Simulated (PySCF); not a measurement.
**MP2/3-21G run of CH5BClN (SMILES NCBCl)**

Aim: the vertical ionisation energy of CH5BClN at MP2/3-21G, from 2 runs. Input form: a Python script.

The results are computed with PySCF 2.14.0.

### Step 1. The system as given

CH5BClN has 9 atoms, charge 0, and is taken as a singlet. SMILES: `NCBCl`. The coordinates come from a PBE0-D4/def2-TZVP relaxation. This is one conformer, not always the lowest.

Bond lengths: N1–C2 1.444 Å, C2–B3 1.549 Å, B3–Cl4 1.749 Å, N1–H5 1.011 Å, N1–H6 1.010 Å, C2–H7 1.112 Å, C2–H8 1.100 Å, B3–H9 1.193 Å. Some angles: N1–C2–B3 117.7°, C2–B3–Cl4 121.6°, N1–C2–H7 114.9°, N1–C2–H8 110.4°, B3–C2–H7 102.2°, B3–C2–H8 106.9°, C2–N1–H5 111.5°, C2–N1–H6 112.1°, C2–B3–H9 121.4°, Cl4–B3–H9 116.9°.

### Step 2. The energy at MP2/3-21G

Input file input.py:

```python
# NCBCl
from pyscf import gto, mp

system = gto.M(
    atom=[
    ('N', (-0.982500, 0.902000, 0.103600)),
    ('C', (0.104400, 0.053300, 0.532000)),
    ('B', (0.577300, -1.055600, -0.440200)),
    ('Cl', (0.054200, -1.097200, -2.108100)),
    ('H', (-0.910300, 1.129300, -0.878900)),
    ('H', (-1.020500, 1.764600, 0.627600)),
    ('H', (1.053500, 0.586400, 0.761400)),
    ('H', (-0.145900, -0.439400, 1.483000)),
    ('H', (1.358200, -1.889700, -0.097600)),
],
    verbose=3,
    max_memory=1860,
    basis='3-21g',
    spin=0,
)

mf = system.RHF()
mf.conv_tol = 1e-10
mf.kernel()
if not mf.converged:
    mf = mf.newton().run(mf.mo_coeff, mf.mo_occ)

pt = mp.MP2(mf, frozen=8).run()
etot = pt.e_tot
print(f'total energy: {etot:.8f} hartree')
```

The run is started by

```bash
$ OMP_NUM_THREADS=1 python input.py
```

What it wrote:

```text
converged SCF energy = -576.555498710538
E(RMP2) = -576.845378546382  E_corr = -0.289879835843973
E(SCS-RMP2) = -576.848268405907  E_corr = -0.29276969536896
total energy: -576.84537855 hartree
```

Run time: 0.98 s. Hardware: 1 thread of Arm Neoverse V1, shared host; peak memory 0.13 GiB.

### Step 3. The doublet cation, same level

Input file calc.py:

```python
from pyscf import gto, mp

mol = gto.M(
    atom='''
N     -0.982500     0.902000     0.103600
C      0.104400     0.053300     0.532000
B      0.577300    -1.055600    -0.440200
Cl     0.054200    -1.097200    -2.108100
H     -0.910300     1.129300    -0.878900
H     -1.020500     1.764600     0.627600
H      1.053500     0.586400     0.761400
H     -0.145900    -0.439400     1.483000
H      1.358200    -1.889700    -0.097600
''',
    max_memory=1860,
    charge=1,
    verbose=3,
    basis='3-21g',
    spin=1,
)

mf = mol.UHF()
mf.conv_tol = 1e-10
mf.kernel()
if not mf.converged:
    mf = mf.newton().run(mf.mo_coeff, mf.mo_occ)

pt = mp.MP2(mf, frozen=8).run()
e_tot = pt.e_tot
print(f'total energy: {e_tot:.8f} hartree')
```

The run is started by

```bash
$ OMP_NUM_THREADS=1 python calc.py
```

What it wrote:

```text
converged SCF energy = -576.257956241556  <S^2> = 0.76014942  2S+1 = 2.0101238
E(UMP2) = -576.52647397228  E_corr = -0.268517730723714
E(SCS-UMP2) = -576.52940576103  E_corr = -0.271449519474146
total energy: -576.52647397 hartree
```

Run time: 1.1 s. Hardware: 1 thread of Arm Neoverse V1, shared host; peak memory 0.13 GiB.

### Step 4. Outcome

Level: MP2/3-21G, 8 core orbitals frozen.

```
                                                                  quantity          value
                                             singlet CH5BClN: total energy  -576.84538 Eh
                     singlet CH5BClN: dipole moment (Hartree–Fock density)         2.76 D
                      singlet CH5BClN: HOMO energy (Hartree–Fock orbitals)      -10.34 eV
                      singlet CH5BClN: LUMO energy (Hartree–Fock orbitals)        2.58 eV
                    singlet CH5BClN: HOMO–LUMO gap (Hartree–Fock orbitals)       12.92 eV
              singlet CH5BClN: correlation energy (8 core orbitals frozen)     -289.9 mEh
                                              doublet cation: total energy  -576.52647 Eh
doublet cation: HOMO energy (Hartree–Fock orbitals) (highest over α and β)      -16.90 eV
 doublet cation: LUMO energy (Hartree–Fock orbitals) (lowest over α and β)       -5.99 eV
               doublet cation: correlation energy (8 core orbitals frozen)     -268.5 mEh
                         doublet cation: ⟨S²⟩ of the reference determinant          0.760
                        vertical ionisation energy (to the doublet cation)       8.678 eV
```

In words: The vertical ionisation energy comes to 8.68 eV (837 kJ/mol). Mulliken charges (singlet CH5BClN) of the mean-field density run from -0.78 on N1 to +0.52 on B3. Mulliken charges (doublet cation) of the mean-field density run from -0.66 on C2 to +0.51 on B3; they depend strongly on the basis.
